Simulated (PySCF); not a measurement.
# One shape, several levels: CH7BN2 (SMILES CB(N)N)

Aim: a comparison of 6 runs (HF/def2-SVP, PBE/6-31G, SVWN5/6-31G, B3LYP/6-31G*, PBE0/def2-SVP, B3LYP/def2-TZVP) of CH7BN2. Input form: a Python script.

The results are computed with PySCF 2.14.0.

## (1) Starting point

The species is CH7BN2 (11 atoms), meant as a singlet with charge 0. SMILES: `CB(N)N`. Geometry: relaxed at PBE0-D4/def2-TZVP.

Bond lengths: C1–B2 1.582 Å, B2–N3 1.416 Å, B2–N4 1.416 Å, C1–H5 1.093 Å, C1–H6 1.093 Å, C1–H7 1.096 Å, N3–H8 1.004 Å, N3–H9 1.003 Å, N4–H10 1.003 Å, N4–H11 1.004 Å. Some angles: C1–B2–N3 119.8°, C1–B2–N4 119.8°, N3–B2–N4 120.4°, B2–C1–H5 112.5°, B2–C1–H6 112.6°, B2–C1–H7 110.2°, B2–N3–H8 124.4°, B2–N3–H9 122.1°, B2–N4–H10 122.1°, B2–N4–H11 124.4°.

## (2) Energy and gradient at HF/def2-SVP (run 1)

Input file run.py:

```python
# CB(N)N
from pyscf import gto, scf

mol = gto.Mole()
mol.atom = '''
C       -0.697600       1.164600      -0.169800
B        0.096800      -0.189500       0.024000
N        0.158900      -0.791900       1.303700
N        0.762500      -0.778300      -1.078100
H       -1.103000       1.271700      -1.179500
H       -1.529900       1.266600       0.531700
H       -0.033800       2.019900      -0.001700
H        0.670200      -1.631100       1.510900
H       -0.304800      -0.397700       2.100700
H        0.733200      -0.374600      -1.995600
H        1.313000      -1.616700      -1.025700
'''
mol.verbose = 4
mol.max_memory = 1860
mol.basis = 'def2-svp'
mol.build()

mf = scf.RHF(mol)
mf.conv_tol = 1e-10
mf.kernel()
if not mf.converged:
    mf = mf.newton().run(mf.mo_coeff, mf.mo_occ)

energy = mf.e_tot
print(f'total energy: {energy:.8f} hartree')
grad = mf.nuc_grad_method().kernel()
mf.analyze()
```

On the command line:

```console
OMP_NUM_THREADS=1 python run.py
```

The log of the run:

```text
PySCF version 2.14.0

[... 79 lines left out ...]
Total Energy =                        -175.499571178777785
[... 13 lines left out ...]
MO #7   energy= -0.912294949233281 occ= 2
[... 11 lines left out ...]
MO #19  energy= 0.222816839060691  occ= 0
[... 11 lines left out ...]
MO #31  energy= 0.686352360625812  occ= 0
[... 11 lines left out ...]
MO #43  energy= 1.07369658374461   occ= 0
[... 11 lines left out ...]
MO #55  energy= 1.55832746423545   occ= 0
[... 11 lines left out ...]
MO #67  energy= 2.17701822330352   occ= 0
[... 11 lines left out ...]
MO #79  energy= 2.88562608331972   occ= 0
[... 11 lines left out ...]
MO #91  energy= 3.95000159647106   occ= 0
[... 105 lines left out ...]
Dipole moment(X, Y, Z, Debye):  0.65296, -0.91204,  0.16017
```

Run time: 5.4 s. Hardware: 1 thread of Intel Xeon 6975P-C (Granite Rapids), shared host; peak memory 0.18 GiB.

## (3) Energy and gradient at PBE/6-31G (run 2)

Input file calc.py:

```python
from pyscf import gto, dft

mol = gto.M(
    atom='''
C     -0.697600     1.164600    -0.169800
B      0.096800    -0.189500     0.024000
N      0.158900    -0.791900     1.303700
N      0.762500    -0.778300    -1.078100
H     -1.103000     1.271700    -1.179500
H     -1.529900     1.266600     0.531700
H     -0.033800     2.019900    -0.001700
H      0.670200    -1.631100     1.510900
H     -0.304800    -0.397700     2.100700
H      0.733200    -0.374600    -1.995600
H      1.313000    -1.616700    -1.025700
''',
    charge=0,
    max_memory=1860,
    verbose=3,
    basis='6-31g',
)

mf = dft.RKS(mol, xc='pbe')
mf.conv_tol = 1e-10
mf.grids.level = 5
mf.kernel()
if not mf.converged:
    mf = mf.newton().run(mf.mo_coeff, mf.mo_occ)

etot = mf.e_tot
print('E(%s) = %.9f' % ('PBE', etot))
grad = mf.nuc_grad_method().kernel()
dip = mf.dip_moment()
pop, q = mf.mulliken_pop()
```

On the command line:

```console
OMP_NUM_THREADS=1 python calc.py
```

The log of the run:

```text
converged SCF energy = -176.485379802136
E(PBE) = -176.485379802
--------------- RKS gradients ---------------
         x                y                z
0 C    -0.0019956554     0.0014005201    -0.0004944156
1 B     0.0040230544    -0.0038519748     0.0010152740
2 N    -0.0001664752     0.0001195021    -0.0017056540
3 N    -0.0009874120     0.0001582955     0.0014207511
4 H     0.0029751899    -0.0003107353     0.0071474067
5 H     0.0059953887    -0.0002713212    -0.0049212591
6 H    -0.0045712966    -0.0063992981    -0.0011572487
7 H    -0.0061023232     0.0098659206    -0.0014033563
8 H     0.0057427666    -0.0052149609    -0.0082822368
9 H     0.0011261509    -0.0053262503     0.0099503626
10 H    -0.0060385194     0.0098310134    -0.0015680279
----------------------------------------------
Dipole moment(X, Y, Z, Debye):  0.75743, -0.98614,  0.18593
 ** Mulliken pop  **
pop of  0 C 1s            1.99675
pop of  0 C 2s            0.65911
pop of  0 C 3s            0.71408
pop of  0 C 2px           0.70863
pop of  0 C 2py           0.73760
pop of  0 C 2pz           0.70036
pop of  0 C 3px           0.36634
pop of  0 C 3py           0.41414
pop of  0 C 3pz           0.35218
pop of  1 B 1s            1.99517
pop of  1 B 2s            0.52698
pop of  1 B 3s            0.08571
pop of  1 B 2px           0.40757
pop of  1 B 2py           0.53310
pop of  1 B 2pz           0.57276
pop of  1 B 3px           0.14129
pop of  1 B 3py           0.09691
pop of  1 B 3pz          -0.00507
pop of  2 N 1s            1.99674
pop of  2 N 2s            0.76324
pop of  2 N 3s            0.83429
pop of  2 N 2px           0.89580
pop of  2 N 2py           0.83836
pop of  2 N 2pz           0.83923
pop of  2 N 3px           0.66637
pop of  2 N 3py           0.51490
pop of  2 N 3pz           0.43639
pop of  3 N 1s            1.99674
pop of  3 N 2s            0.76321
pop of  3 N 3s            0.83434
pop of  3 N 2px           0.91024
pop of  3 N 2py           0.83785
pop of  3 N 2pz           0.82530
pop of  3 N 3px           0.67085
pop of  3 N 3py           0.51473
pop of  3 N 3pz           0.43210
pop of  4 H 1s            0.52743
pop of  4 H 2s            0.33585
pop of  5 H 1s            0.52748
pop of  5 H 2s            0.33596
pop of  6 H 1s            0.52379
pop of  6 H 2s            0.32454
pop of  7 H 1s            0.52938
pop of  7 H 2s            0.18994
pop of  8 H 1s            0.52728
pop of  8 H 2s            0.17872
pop of  9 H 1s            0.52728
pop of  9 H 2s            0.17874
pop of  10 H 1s           0.52935
pop of  10 H 2s           0.18996
 ** Mulliken atomic charges  **
charge of    0C =     -0.64920
charge of    1B =      0.64558
charge of    2N =     -0.78533
charge of    3N =     -0.78535
charge of    4H =      0.13672
charge of    5H =      0.13655
charge of    6H =      0.15167
charge of    7H =      0.28069
charge of    8H =      0.29400
charge of    9H =      0.29398
charge of   10H =      0.28069
```

It took 11 s on 1 thread of Intel Xeon 6975P-C (Granite Rapids), shared host; peak memory 0.52 GiB.

Runs 3 to 5 aren't shown in full; the table further down has their settings and results.

## (4) Energy and gradient at B3LYP/def2-TZVP (run 6)

Input file job.py:

```python
import pyscf.grad
from pyscf import gto, dft

mol = gto.M(
    atom='''
C     -0.697600     1.164600    -0.169800
B      0.096800    -0.189500     0.024000
N      0.158900    -0.791900     1.303700
N      0.762500    -0.778300    -1.078100
H     -1.103000     1.271700    -1.179500
H     -1.529900     1.266600     0.531700
H     -0.033800     2.019900    -0.001700
H      0.670200    -1.631100     1.510900
H     -0.304800    -0.397700     2.100700
H      0.733200    -0.374600    -1.995600
H      1.313000    -1.616700    -1.025700
''',
    verbose=4,
    basis='def2-tzvp',
    max_memory=1860,
    charge=0,
)

mf = dft.RKS(mol, xc='b3lyp')
mf.grids.level = 5
mf.conv_tol = 1e-10
mf.kernel()
if not mf.converged:
    mf = mf.newton().run(mf.mo_coeff, mf.mo_occ)

e_final = mf.e_tot
print('E = %.10f Eh' % e_final)
grad = mf.Gradients().kernel()
mf.analyze()
```

On the command line:

```console
OMP_NUM_THREADS=1 python job.py
```

The log of the run:

```text
PySCF version 2.14.0

[... 97 lines left out ...]
Two-electron Energy =                  175.052123686338803
[... 22 lines left out ...]
MO #19  energy= 0.0617684019938828 occ= 0
[... 20 lines left out ...]
MO #40  energy= 0.475198461116787  occ= 0
[... 20 lines left out ...]
MO #61  energy= 1.00820433736169   occ= 0
[... 20 lines left out ...]
MO #82  energy= 1.76233377064661   occ= 0
[... 20 lines left out ...]
MO #103 energy= 2.4216919993786    occ= 0
[... 20 lines left out ...]
MO #124 energy= 3.31205690068452   occ= 0
[... 20 lines left out ...]
MO #145 energy= 4.62338639096601   occ= 0
[... 20 lines left out ...]
MO #166 energy= 31.9475533805898   occ= 0
[... 180 lines left out ...]
Dipole moment(X, Y, Z, Debye):  0.62843, -0.89257,  0.15419
```

It took 67 s on 1 thread of Intel Xeon 6975P-C (Granite Rapids), shared host; peak memory 2.1 GiB.

## (5) Overview of the runs

```tsv
run	level	integration grid	Cartesian functions	energy (Eh)	dipole moment (D)	HOMO energy (eV)	LUMO energy (eV)	wall time
1	HF/def2-SVP	–	no	-175.499571	1.13	-10.06	4.69	5.4 s
2	PBE/6-31G	5	no	-176.485380	1.26	-4.74	1.62	11 s
3	SVWN5/6-31G	5	no	-175.137406	1.27	-4.83	1.48	7.8 s
4	B3LYP/6-31G* (Cartesian functions)	5	yes	-176.764676	1.21	-5.97	2.22	17 s
5	PBE0/def2-SVP	5	no	-176.428728	1.23	-6.45	1.81	22 s
6	B3LYP/def2-TZVP	5	no	-176.856627	1.10	-6.51	0.52	67 s
```

## (6) Results

| quantity | value |
| --- | --- |
| run 6: total energy | -176.85663 Eh |
| run 6: dipole moment | 1.10 D |
| run 6: HOMO energy | -6.51 eV |
| run 6: LUMO energy | 0.52 eV |
| run 6: HOMO–LUMO gap | 7.04 eV |
| run 6: largest force on an atom | 0.104 eV/Å |

The dipole moment (its size) runs from 1.10 D (B3LYP/def2-TZVP) to 1.27 D (SVWN5/6-31G). The two ends differ in method and basis. The HOMO–LUMO gap runs from 6.32 eV (SVWN5/6-31G) to 14.75 eV (HF/def2-SVP). Totals of different functionals can't be ranked against each other. All runs together took 2.2 min, the longest 67 s.
